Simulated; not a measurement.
# Ba3Al: the cost of one run

Computed with an electronic-structure code (DFT r2SCAN, scalar-relativistic, plane waves, PAW, unless a step's input says otherwise).

### 1 The starting structure

It takes space group P6_3/mmc (No. 194, hexagonal). The conventional cell has a = 6.186 Å, b = 6.186 Å, c = 4.950 Å, α = 90.00°, β = 90.00°, γ = 120.00°. Mg (site symmetry mm2) has 4 Al at 3.04 to 3.09 Å and 8 Mg at 3.06 to 3.13 Å as nearest neighbours. Al (site symmetry -6m2) has 12 Mg at 3.04 to 3.09 Å as nearest neighbours.

As a file:

```cif
data_structure
_symmetry_space_group_name_H-M 'P 1'
_symmetry_Int_Tables_number 1
_cell_length_a 6.1855
_cell_length_b 6.1855
_cell_length_c 4.9501
_cell_angle_alpha 90.000
_cell_angle_beta 90.000
_cell_angle_gamma 120.000
_cell_volume 164.02
loop_
_atom_site_label
_atom_site_type_symbol
_atom_site_fract_x
_atom_site_fract_y
_atom_site_fract_z
_atom_site_occupancy
Mg1 Mg 0.83133 0.16867 0.25000 1
Mg2 Mg 0.33734 0.16867 0.25000 1
Mg3 Mg 0.83133 0.66266 0.25000 1
Mg4 Mg 0.66266 0.83133 0.75000 1
Mg5 Mg 0.16867 0.33734 0.75000 1
Mg6 Mg 0.16867 0.83133 0.75000 1
Al1 Al 0.33333 0.66667 0.25000 1
Al2 Al 0.66667 0.33333 0.75000 1
```

The structure comes from the Materials Project (structure only).

### 2 Substitution of an element, cell strained: Mg → Ba, first probe

The change: Ba takes all sites of Mg, and lengths are scaled by 1.245 as a first guess of the size; strain xx, yy, zz, yz, xz, xy = -0.9, -0.9, -0.9, +0.0, +0.0, +0.0 %.

Contents of input.yaml:

```yaml
crystal:
  lattice:
    - [7.6310021505, 0.0, 0.0]
    - [-3.8155010753, 6.6086417186, 0.0]
    - [0.0, 0.0, 6.1068811942]
  atoms:
    - { symbol: Ba, position: [0.83132775, 0.16867225, 0.25] }
    - { symbol: Ba, position: [0.3373445, 0.16867225, 0.25] }
    - { symbol: Ba, position: [0.83132775, 0.6626555, 0.25] }
    - { symbol: Ba, position: [0.6626555, 0.83132775, 0.75] }
    - { symbol: Ba, position: [0.16867225, 0.3373445, 0.75] }
    - { symbol: Ba, position: [0.16867225, 0.83132775, 0.75] }
    - { symbol: Al, position: [0.3333333333, 0.6666666667, 0.25] }
    - { symbol: Al, position: [0.6666666667, 0.3333333333, 0.75] }
basis:
  ecutwfc: 500
kpoints:
  mp_grid: { grid: [3, 3, 4] }
hamiltonian:
  xc: r2scan
scf:
  occupations: { method: gaussian, width: 0.1 }
output:
  forces: true
  stress: true
  eigenvalues: true
```

Q: Estimate wall time and peak memory on 1 thread of an x86-64 CPU, shared host.

About 22 s, with a peak of 1.3 GiB.
